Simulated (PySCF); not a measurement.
**C₄H₁₀FGeP: a tour of settings**

Aim: see how C₄H₁₀FGeP (`C=[C]([GeH2][PH2])[C@H](C)F`) answers to the choice of functional, basis, grid and SCF options, and what happens with inputs that are wrong on purpose.

Programs: PySCF 2.14.0, with density-fitted response routines of our own. Each step states its level of theory. These are calculated values for one molecule in the gas phase, unless marked as measured. Atoms are numbered from 0 throughout.

## (1) The starting structure

17 atoms, charge 0, multiplicity 1; geometry from: GFN2-xTB.

Bonds of the start (Å): C0–C1 1.32, C1–Ge2 1.98, Ge2–P3 2.30, C1–C4 1.50, C4–C5 1.52, C4–F6 1.40, C0–H7 1.08, C0–H8 1.08, Ge2–H9 1.51, Ge2–H10 1.51, P3–H11 1.38, P3–H12 1.39, C4–H13 1.10, C5–H14 1.09, C5–H15 1.09, C5–H16 1.09.

## (2) Spin-spin couplings: BP86/pcseg-1

The job: settings as JSON, then the geometry in Å.

```
{"job": {"kind": "j", "xc": "BP86", "basis": "pcseg-1"}, "charge": 0, "multiplicity": 1}
C     -0.091621    -0.383278     1.916862
C     -0.014584    -0.144474     0.619357
Ge     1.349354    -0.951925    -0.559635
P      3.202913     0.328067    -1.014326
C     -0.952009     0.782035    -0.086564
C     -2.253417     0.092807    -0.460476
F     -0.315551     1.184718    -1.264616
H      0.587421    -1.073068     2.391668
H     -0.829035     0.083955     2.553547
H      1.787933    -2.218899     0.145362
H      0.678073    -1.406032    -1.831093
H      2.451372     1.380330    -1.510238
H      3.224097     0.866133     0.266463
H     -1.137006     1.704466     0.478477
H     -2.033999    -0.805387    -1.034528
H     -2.870181     0.756395    -1.061932
H     -2.790759    -0.183812     0.441762
```

With the program's defaults for keys left out, this is: BP86/pcseg-1 indirect spin-spin coupling, non-relativistic, gas phase.

Command:

```console
$ OMP_NUM_THREADS=1 python probes_run.py task.json out
```

This one command runs all jobs of the session in turn.

Standard output:

```text
coarse grid: 64568 points
cycle   1  E = -2676.5468986945  dE = -1.464e-01  |g| = 5.833e-01  |ddm| = 4.189e+00
cycle   2  E = -2676.4569440761  dE =  8.995e-02  |g| = 8.694e-01  |ddm| = 1.496e+00
cycle   3  E = -2676.6248802327  dE = -1.679e-01  |g| = 1.064e-01  |ddm| = 9.128e-01
cycle   4  E = -2676.6266350364  dE = -1.755e-03  |g| = 5.194e-02  |ddm| = 1.424e-01
cycle   5  E = -2676.6271946896  dE = -5.597e-04  |g| = 1.513e-02  |ddm| = 6.131e-02
cycle   6  E = -2676.6272432200  dE = -4.853e-05  |g| = 7.150e-03  |ddm| = 2.114e-02
cycle   7  E = -2676.6272569159  dE = -1.370e-05  |g| = 1.638e-03  |ddm| = 9.349e-03
cycle   8  E = -2676.6272578374  dE = -9.215e-07  |g| = 4.098e-04  |ddm| = 2.691e-03
final grid: 135120 points
cycle   9  E = -2676.6273681392  dE = -1.203e-08  |g| = 7.562e-04  |ddm| = 3.840e-03
cycle  10  E = -2676.6273677461  dE =  3.931e-07  |g| = 1.409e-03  |ddm| = 2.920e-03
cycle  11  E = -2676.6273683128  dE = -5.667e-07  |g| = 1.162e-04  |ddm| = 1.875e-03
cycle  12  E = -2676.6273683161  dE = -3.283e-09  |g| = 3.077e-05  |ddm| = 1.474e-04
cycle  13  E = -2676.6273683163  dE = -2.105e-10  |g| = 1.227e-05  |ddm| = 4.204e-05
converged SCF energy = -2676.6273683163

Indirect spin-spin couplings (Hz)
  i      j    bonds     total        FC       PSO       DSO        SD
  0 C    1 C    1     79.034    88.116    -9.360     0.279         -
  0 C    3 P    3     -0.018    -0.289     0.199    -0.091     0.163
  0 C    4 C    2      2.345     2.421    -0.111     0.034         -
  0 C    5 C    3      2.760     2.721     0.042    -0.003         -
  0 C    6 F    3     11.973    12.885    -0.373    -0.275    -0.264
  0 C    7 H    1    159.420   158.486     0.092     0.842         -
  0 C    8 H    1    152.040   151.168     0.068     0.805         -
  0 C    9 H    3      1.485     1.504    -0.114     0.095         -
  0 C   10 H    3      4.367     4.845     0.124    -0.603         -
  0 C   11 H    4     -0.255    -0.164     0.088    -0.179         -
  0 C   13 H    3      4.271     4.352    -0.165     0.085         -
  0 C   15 H    4      0.631     0.727     0.201    -0.298         -
  0 C   16 H    4      0.425     0.356    -0.122     0.191         -
  1 C    3 P    2     -3.484    -2.185    -0.944    -0.090    -0.265
  1 C    4 C    1     50.913    52.237    -1.722     0.398         -
  1 C    5 C    2     -0.074    -0.018    -0.141     0.085         -
  1 C    6 F    2     40.438    42.032    -2.353     0.381     0.379
  1 C    7 H    2     -1.022     0.554    -1.459    -0.116         -
  1 C    8 H    2     -1.371     0.366    -1.525    -0.212         -
  1 C    9 H    2      6.827     7.332    -0.217    -0.289         -
  1 C   10 H    2      2.141     2.649    -0.135    -0.373         -
  1 C   11 H    3      0.852     0.866    -0.097     0.083         -
  1 C   12 H    3      2.378     2.243    -0.108     0.243         -
  1 C   13 H    2      0.916     0.860    -0.139     0.195         -
  1 C   14 H    3      3.322     3.049    -0.110     0.383         -
  1 C   15 H    3      6.616     6.642     0.243    -0.270         -
  1 C   16 H    3      0.420     0.215    -0.037     0.242         -
  3 P    4 C    3     -0.414    -0.086    -0.214    -0.069    -0.045
  3 P    6 F    4     -7.482    -7.920    -1.875     0.111     2.202
  3 P    7 H    4     -0.716    -0.122    -0.193    -0.243    -0.158
  3 P    8 H    4     -0.605    -0.359     0.028    -0.412     0.138
  3 P    9 H    2     26.303    27.178    -0.163    -0.697    -0.015
  3 P   10 H    2     16.727    17.631    -0.176    -0.761     0.034
  3 P   11 H    1    160.579   155.710     2.772     0.831     1.267
  3 P   12 H    1    152.789   147.200     3.515     0.807     1.267
  3 P   13 H    4     -0.974    -0.355    -0.210    -0.255    -0.154
  3 P   14 H    5     -0.447     0.047    -0.085    -0.397    -0.012
  3 P   15 H    5     -0.289     0.052     0.054    -0.363    -0.033
  3 P   16 H    5     -0.386     0.008     0.062    -0.442    -0.015
  4 C    5 C    1     44.820    45.544    -1.003     0.280         -
  4 C    6 F    1   -198.351  -247.818    28.112     1.170    20.186
  4 C    7 H    3     11.257    11.367     0.216    -0.326         -
  4 C    8 H    3      6.756     6.565    -0.046     0.237         -
  4 C    9 H    3      1.474     1.976     0.101    -0.603         -
  4 C   10 H    3      0.023     0.006    -0.049     0.066         -
  4 C   13 H    1    156.584   155.826    -0.634     1.393         -
  4 C   14 H    2     -3.985    -3.971    -0.152     0.138         -
  4 C   15 H    2     -3.201    -3.175    -0.085     0.059         -
  4 C   16 H    2      3.076     2.877     0.087     0.112         -
  5 C    6 F    2     23.380    23.416    -0.822     0.087     0.698
  5 C    7 H    4     -1.542    -1.496     0.198    -0.245         -
  5 C    8 H    4     -1.154    -1.223     0.010     0.058         -
  5 C    9 H    4     -0.317    -0.079     0.081    -0.319         -
  5 C   13 H    2      0.706     0.769     0.009    -0.072         -
  5 C   14 H    1    132.829   131.284     0.689     0.856         -
  5 C   15 H    1    132.611   131.068     0.764     0.779         -
  5 C   16 H    1    129.378   127.802     0.790     0.786         -
  6 F    7 H    4      0.235     0.639     0.830    -1.330     0.096
  6 F    8 H    4     -1.039    -0.595     0.658    -0.966    -0.136
  6 F    9 H    4     18.134    21.057     0.334    -3.211    -0.046
  6 F   10 H    4      9.198     8.588    -0.996     1.453     0.153
  6 F   11 H    5      3.088     2.138    -1.345     2.198     0.097
  6 F   13 H    2     50.616    45.848     8.187    -0.140    -3.279
  6 F   14 H    3      6.832     5.909     0.924     0.355    -0.356
  6 F   15 H    3      6.819     5.419     1.473     0.320    -0.393
  6 F   16 H    3     42.518    44.085     0.277    -1.677    -0.166
  7 H    8 H    2     -0.396    -0.001     2.571    -2.966         -
  7 H    9 H    4      1.126    -0.321    -0.738     2.185         -
  7 H   10 H    4     -1.692     0.317     0.403    -2.412         -
  7 H   11 H    5     -0.564     0.077     0.291    -0.933         -
  7 H   12 H    5      0.579     0.151    -0.268     0.696         -
  7 H   13 H    4     -2.160    -1.761     0.931    -1.330         -
  7 H   15 H    5     -0.849    -0.401     0.946    -1.393         -
  8 H    9 H    4     -0.915    -0.499     0.672    -1.088         -
  8 H   10 H    4      0.699     1.871     0.702    -1.873         -
  8 H   11 H    5     -0.220     0.108     0.388    -0.715         -
  8 H   12 H    5      0.349     0.308     0.232    -0.191         -
  8 H   13 H    4     -0.837    -1.414    -0.759     1.336         -
  8 H   15 H    5     -0.553    -0.391     0.571    -0.734         -
  8 H   16 H    5      0.549     0.011    -0.860     1.397         -
  9 H   10 H    2     -0.835     2.303     0.382    -3.519         -
  9 H   11 H    3      5.561     8.705     0.525    -3.669         -
  9 H   12 H    3     -1.235    -0.435     0.115    -0.915         -
  9 H   13 H    4     -1.347     0.099     0.744    -2.189         -
  9 H   14 H    5     -0.790    -0.032    -0.069    -0.689         -
  9 H   15 H    5     -0.730     0.261     0.604    -1.595         -
  9 H   16 H    5     -0.387     0.161     0.310    -0.857         -
 10 H   11 H    3      0.516     0.943    -0.004    -0.424         -
 10 H   12 H    3      4.684     7.819     0.518    -3.654         -
 10 H   13 H    4     -1.273    -0.547     0.929    -1.655         -
 10 H   14 H    5      1.594    -0.075    -1.057     2.726         -
 10 H   15 H    5      0.248    -0.080     0.313     0.015         -
 11 H   12 H    2    -10.277   -10.765     0.602    -0.113         -
 11 H   13 H    5      0.430     0.148     0.086     0.196         -
 11 H   14 H    6     -0.201    -0.005     0.219    -0.415         -
 11 H   16 H    6     -0.301    -0.020     0.515    -0.796         -
 12 H   13 H    5      0.277     0.098    -0.013     0.192         -
 12 H   14 H    6     -0.621     0.008     0.342    -0.972         -
 12 H   15 H    6     -0.317     0.046     0.447    -0.810         -
 12 H   16 H    6     -0.335    -0.003     0.394    -0.726         -
 13 H   14 H    3      8.798     9.540     1.786    -2.528         -
 13 H   15 H    3      2.436     2.304     0.253    -0.121         -
 13 H   16 H    3      0.905     0.726     0.272    -0.093         -
 14 H   15 H    2    -10.271   -10.027     1.928    -2.172         -
 14 H   16 H    2    -11.439   -11.221     1.940    -2.157         -
 15 H   16 H    2    -11.004   -10.621     2.052    -2.436         -
```

Run time: 62 s. Hardware: 1 thread of Arm Neoverse N1, shared host; peak memory 0.7 GiB.

This basis has no tight s functions, so the Fermi-contact terms are rough.

Beyond four bonds or across contacts, the largest of 1 Hz or more: F6–H11 3.1 Hz, H10–H14 1.6 Hz.

A choice of the couplings up to four bonds, sorted by the number of bonds, with means over like pairs; isotopes 13C, 19F, 1H, 31P:

```tsv
pair	bonds	J (Hz)	Fermi contact (Hz)	dihedral (°)
C4–F6	1	-198.4	-247.8	–
C0–H7	1	159.4	158.5	–
P3–H11	1	156.7	151.5	–
C4–H13	1	156.6	155.8	–
C0–H8	1	152.0	151.2	–
C5–H14	1	131.6	130.1	–
C0–C1	1	79.0	88.1	–
C1–C4	1	50.9	52.2	–
C4–C5	1	44.8	45.5	–
F6–H13	2	50.6	45.8	–
C1–F6	2	40.4	42.0	–
P3–H9	2	26.3	27.2	–
C5–F6	2	23.4	23.4	–
P3–H10	2	16.7	17.6	–
H14–H15	2	-10.9	-10.6	–
H11–H12	2	-10.3	-10.8	–
C1–H9	2	6.8	7.3	–
C1–P3	2	-3.5	-2.2	–
F6–H14	3	18.7	18.5	–
C0–F6	3	12.0	12.9	158
C4–H7	3	11.3	11.4	179
C4–H8	3	6.8	6.6	-1
C0–H10	3	4.4	4.8	136
C0–H13	3	4.3	4.4	43
H13–H14	3	4.0	4.2	–
C1–H14	3	3.5	3.3	–
C0–C5	3	2.8	2.7	-83
F6–H9	4	18.1	21.1	–
F6–H10	4	9.2	8.6	–
P3–F6	4	-7.5	-7.9	–
H7–H13	4	-2.2	-1.8	–
H7–H10	4	-1.7	0.3	–
C5–H7	4	-1.5	-1.5	–
H9–H13	4	-1.3	0.1	–
H10–H13	4	-1.3	-0.5	–
C5–H8	4	-1.2	-1.2	–
```

Means hide unlike values in this fixed geometry: F6–H14 from 6.8 to 42.5 Hz; H13–H14 from 0.9 to 8.8 Hz; C1–H14 from 0.4 to 6.6 Hz. They hold only if the pairs exchange fast.

The spin-dipole term was solved for some atoms only; pairs without it lack that part.

The response was solved for the nuclei of C, F, H, P alone, so couplings that need other nuclei can be missing.

Quadrupole couplings from the field gradients of the same density:

```tsv
atom	isotope	eQq/h (MHz)	η
Ge2	73Ge	-22.0	0.85
```

[end of part 1 of 2]
